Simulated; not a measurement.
# Sm4TaI: what a guessed cell relaxes into, part 2 of 2

The task: take a trial cell of Sm4TaI to zero force and stress.

DFT PBE, scalar-relativistic, plane waves, PAW; 4f electrons in the core of a trivalent norm-conserving potential. The steps go on from the part before.

## 4. Another rough relaxation

The end of the coarse run is made exact in the group found at a tolerance of 0.06 Å and reduced to its primitive cell.

Contents of input.yaml:

```yaml
crystal:
  lattice:
    - [5.2881647707, 0.0, 0.0]
    - [0.0, 5.2881647707, 0.0]
    - [0.0, 0.0, 7.3342006846]
  atoms:
    - { symbol: Sm, position: [0.0, 0.5, 0.22742815] }
    - { symbol: Sm, position: [0.5, 0.0, 0.22742815] }
    - { symbol: Sm, position: [0.0, 0.5, 0.77257185] }
    - { symbol: Sm, position: [0.5, 0.0, 0.77257185] }
    - { symbol: Ta, position: [0.5, 0.5, 0.0] }
    - { symbol: I, position: [0.5, 0.5, 0.5] }
basis:
  ecutwfc: 690
kpoints:
  mp_grid: { grid: [4, 4, 4] }
hamiltonian:
  xc: pbe
  pseudopotentials:
    kind: paw
    paw: { Sm: "pseudopotentials/pbe/nc/lanthanide_3plus/Sm.nc.paw" }
scf:
  occupations: { method: gaussian, width: 0.1 }
  lower_state_search: "off"
output:
  forces: true
  stress: true
  eigenvalues: true
relax:
  adjacent_minimum: "off"
  f_tol: 0.04
  max_steps: 70
  cell: { stress_tol: 0.4 }
```

Launch:

```
$ dft run input.yaml --threads 1 --pin off --max-ram 2560MiB --backend cpu --events-out ev --progress --plain --runs-dir out
```

Standard output, shortened:

```text
[...]
relax step   4: F+E_penalty+E_count = -21804.08732677 eV  Δ(F+E_penalty+E_count) = +2.173e-5 eV  max|allowed force component| = 9.909e-4 eV/Å  Δτ_max = 0.0000 Å  P = +0.000 GPa  Ω = 203.061 Å³  stress off target by 6.42e-2 GPa  SCF on the basis re-selected at this cell (its energy is not [...]
SCF converged after 6 iterations
Free energy (F): -21804.087327 eV
[...]
E sigma→0 (E₀):  -21804.070956 eV
Entropy (-TS):   -0.032741 eV (-5.457 meV/atom)
Fermi energy:    10.137963 eV
[...]
--- Forces (eV/Å), atoms counted from 1 ---
  atom   1  Sm     0.00000000     0.00000000     0.00099091
  atom   2  Sm     0.00000000     0.00000000     0.00099091
  atom   3  Sm     0.00000000     0.00000000    -0.00099091
  atom   4  Sm     0.00000000     0.00000000    -0.00099091
  atom   5  Ta     0.00000000    -0.00000000     0.00000000
[...]
        0.000000       0.032608       0.000000
        0.000000       0.000000      -0.064205
  P = ⅓ Tr σ = 0.0003 GPa (0.003 kbar)
--- Band table (eV; the first three rows and the last of 18) ---
[...]
--- Relaxed structure (3 steps of the walk, 3 accepted, 1 SCFs on fresh bases) ---
  F+E_penalty+E_count = -21804.08732677 eV   max|allowed force component| = 9.909e-4 eV/Å   (the final SCF, on the basis selected at the relaxed cell)
  cell:  # Å, volume = 203.0607 Å³
    - [5.272095919769755, -1.7269955376180603e-34, 0.0]
    - [-1.7269955376180603e-34, 5.272095919769755, 0.0]
    - [0.0, 0.0, 7.305656882097573]
  atoms:
    - { symbol: Sm, position: [1.5411952008111005e-36, 0.5, 0.22951127971745777] }
    - { symbol: Sm, position: [0.5, -3.319497355593156e-37, 0.22951127971745777] }
    - { symbol: Sm, position: [1.5411952008111005e-36, 0.5, 0.7704887202825421] }
    - { symbol: Sm, position: [0.5, -3.319497355593156e-37, 0.7704887202825421] }
    - { symbol: Ta, position: [0.5, 0.5, 1.9710435517298378e-20] }
    - { symbol: I, position: [0.5, 0.5, 0.49999999999999994] }
```

Wall time 3.1 min (1 thread of Arm Neoverse N1, shared host); peak memory 0.67 GiB.

## 5. Relaxation on the finer mesh

The end of the coarse run is made exact in the group found at a tolerance of 0.06 Å and reduced to its primitive cell.

Contents of input.yaml:

```yaml
crystal:
  lattice:
    - [5.2720959198, 0.0, 0.0]
    - [0.0, 5.2720959198, 0.0]
    - [0.0, 0.0, 7.3056568821]
  atoms:
    - { symbol: Sm, position: [0.0, 0.5, 0.2295112797] }
    - { symbol: Sm, position: [0.5, 0.0, 0.2295112797] }
    - { symbol: Sm, position: [0.0, 0.5, 0.7704887203] }
    - { symbol: Sm, position: [0.5, 0.0, 0.7704887203] }
    - { symbol: Ta, position: [0.5, 0.5, 0.0] }
    - { symbol: I, position: [0.5, 0.5, 0.5] }
basis:
  ecutwfc: 690
kpoints:
  mp_grid: { grid: [8, 8, 6] }
hamiltonian:
  xc: pbe
  pseudopotentials:
    kind: paw
    paw: { Sm: "pseudopotentials/pbe/nc/lanthanide_3plus/Sm.nc.paw" }
scf:
  occupations: { method: gaussian, width: 0.1 }
output:
  forces: true
  stress: true
  eigenvalues: true
relax:
  adjacent_minimum: "off"
  f_tol: 0.01
  max_steps: 80
  cell: { stress_tol: 0.05 }
```

Launch:

```
$ dft run input.yaml --threads 1 --pin off --max-ram 2560MiB --backend cpu --events-out ev --progress --plain --runs-dir out
```

Standard output, shortened:

```text
Warning: RAYON_NUM_THREADS=1 ignored (pool sized by the plan → 1); use --threads N
Sm: read from a norm-conserving record beside PAW files; such a site has no one-centre terms, and under a hybrid no exact exchange with its core (scaled_semilocal), whatever hamiltonian.pseudopotentials.frozen_core_exchange says
[...]
[... 5 set-up lines as earlier in the session ...]
[...]
Crystal: 6 atoms, lattice volume = 203.061 Å³
Basis set: ecut = 690 eV, 8399 PW (Γ), exchange–correlation on 96×96×128 points (8 copies of the dense FFT grid, shifted against one another)
[...]
        0.008928       0.000000       0.000000
        0.000000       0.008928       0.000000
        0.000000       0.000000      -0.045157
  P = ⅓ Tr σ = -0.0091 GPa (-0.091 kbar)
--- Band table (eV; the first three rows and the last of 60) ---
[...]
--- Relaxed structure (3 steps of the walk, 3 accepted, 1 SCFs on fresh bases) ---
  F+E_penalty+E_count = -21804.07505569 eV   max|allowed force component| = 4.506e-5 eV/Å   (the final SCF, on the basis selected at the relaxed cell)
  cell:  # Å, volume = 202.3784 Å³
    - [5.264961703898234, -8.637442460287069e-35, 0.0]
    - [0.0, 5.264961703898234, 0.0]
    - [0.0, 0.0, 7.300855729985219]
  atoms:
    - { symbol: Sm, position: [-1.1644138860749704e-34, 0.5, 0.23149060326703222] }
    - { symbol: Sm, position: [0.5, -1.1701217972812201e-35, 0.23149060326703222] }
    - { symbol: Sm, position: [-6.849493447499826e-35, 0.5, 0.7685093967329678] }
    - { symbol: Sm, position: [0.5, 6.564097887187334e-36, 0.7685093967329678] }
    - { symbol: Ta, position: [0.5, 0.5, 1.3851212067357068e-19] }
    - { symbol: I, position: [0.5, 0.5, 0.5] }
```

Wall time 9.5 min (1 thread of Arm Neoverse N1, shared host); peak memory 1.1 GiB.

Step by step:

| step | energy from step 1 (eV/cell) | largest force component (eV/Å) | pressure (GPa) | volume (Å³) |
| --- | --- | --- | --- | --- |
| 1 | 0.0000 | 0.0889 | -0.02 | 203.06 |
| 2 | -0.0016 | 0.0575 | -0.10 | 202.48 |
| 3 | -0.0027 | 0.0000 | -0.01 | 202.38 |
| 4 | -0.0027 | 0.0000 | -0.01 | 202.38 |

Step 1 is the start. Step 4 repeats the geometry before it on a plane-wave basis chosen anew for that cell, so its energy need not be comparable with the rows above.

|  | before | after | change |
| --- | --- | --- | --- |
| a (Å) | 5.272 | 5.265 | -0.1 % |
| b (Å) | 5.272 | 5.265 | -0.1 % |
| c (Å) | 7.306 | 7.301 | -0.1 % |
| volume (Å³/atom) | 33.84 | 33.73 | -0.3 % |
| shortest distance (Å) | 3.124 | 3.128 | +0.1 % |
| space group (0.01 Å) | P4/mmm | P4/mmm | same |

The run keeps the 16 symmetry operations of the start, so it could not have lowered the symmetry.

## 6. A further run, with the input changed

Contents of input.yaml:

```yaml
crystal:
  lattice:
    - [5.2649617039, 0.0, 0.0]
    - [0.0, 5.2649617039, 0.0]
    - [0.0, 0.0, 7.30085573]
  atoms:
    - { symbol: Sm, position: [0.0, 0.5, 0.2314906033] }
    - { symbol: Sm, position: [0.5, 0.0, 0.2314906033] }
    - { symbol: Sm, position: [0.0, 0.5, 0.7685093967] }
    - { symbol: Sm, position: [0.5, 0.0, 0.7685093967] }
    - { symbol: Ta, position: [0.5, 0.5, 0.0] }
    - { symbol: I, position: [0.5, 0.5, 0.5] }
basis:
  ecutwfc: 690
kpoints:
  mp_grid: { grid: [8, 8, 6] }
hamiltonian:
  xc: scan0x
  pseudopotentials:
    kind: paw
    paw: { Sm: "pseudopotentials/pbe/nc/lanthanide_3plus/Sm.nc.paw" }
scf:
  occupations: { method: gaussian, width: 0.1 }
  max_iter: 75
output:
  forces: true
  eigenvalues: true
  stress: true
```

Launch:

```
$ dft run input.yaml --threads 1 --pin off --max-ram 2560MiB --backend cpu --events-out ev --progress --plain --runs-dir out
```

Standard output:

```text
Error: YAML parse error: error: line 18 column 7: hamiltonian.xc: unknown variant `scan0x`, expected one of `lda`, `lda-pw`, `pw92`, `pbe`, `pbesol`, `rpbe`, `revpbe`, `blyp`, `pbe0`, `revpbe0`, `b3lyp`, `b3lyp5`, `hse06`, `wpbeh`, `hiss`, `lc_wpbe`, `cam_b3lyp`, `hf`, `r2scan`, `r2scanh`, `r2scan0`, `r2scan50`
  --> <input>:18:7
   |
16 |   mp_grid: { grid: [8, 8, 6] }
17 | hamiltonian:
18 |   xc: scan0x
   |       ^ hamiltonian.xc: unknown variant `scan0x`, expected one of `lda`, `lda-pw`, `pw92`, `pbe`, `pbesol`, `rpbe`, `revpbe`, `blyp`, `pbe0`, `revpbe0`, `b3lyp`, `b3lyp5`, `hse06`, `wpbeh`, `hiss`, `lc_wpbe`, `cam_b3lyp`, `hf`, `r2scan`, `r2scanh`, `r2scan0`, `r2scan50`
19 |   pseudopotentials:
20 |     kind: paw
   |
```

It took 0.03 s on 1 thread of Arm Neoverse N1, shared host; peak memory 0.021 GiB.

## 7. Why it ended so

The run ended at the input check. The line that matters: «line 18 column 7: hamiltonian.xc: unknown variant `scan0x`, expected one of `lda`, `lda-pw`, `pw92`, `pbe`, `pbesol`, `rpbe`, `revpbe`, `blyp`, ...»

In the input, hamiltonian.xc is scan0x. The method's name matches nothing in the program's list.

What to do: set hamiltonian.xc to pbe. Any name on the list would pass the check; a listed functional of a like name need not be the same functional.

## 8. Summary of results

The summary covers parts 1 to 2. Changes of volume or cell count from the first structure of part 1.

| quantity | value |
| --- | --- |
| symmetry at the end (tolerance 0.05 Å) | space group P4/mmm (No. 123) |
| conventional cell | a = 5.265 Å, b = 5.265 Å, c = 7.301 Å, α = 90.00°, β = 90.00°, γ = 90.00° |
| volume | 33.73 Å³/atom |
| energy over the elements | +0.33 eV/atom |
| gap on the mesh | none (metal) |

The space group P4/mmm (No. 123) is kept, and the volume per atom shrinks by 2.6 % from the first guess. With a positive formation energy it can't be a ground state. No finished test with a distortion of lower symmetry is shown, so the end may be a saddle point. Spin-orbit coupling is left out for I, Sm, Ta. The lanthanide's 4f electrons sit in the core of its potential, so it is trivalent by construction and shows no f bands or moments.

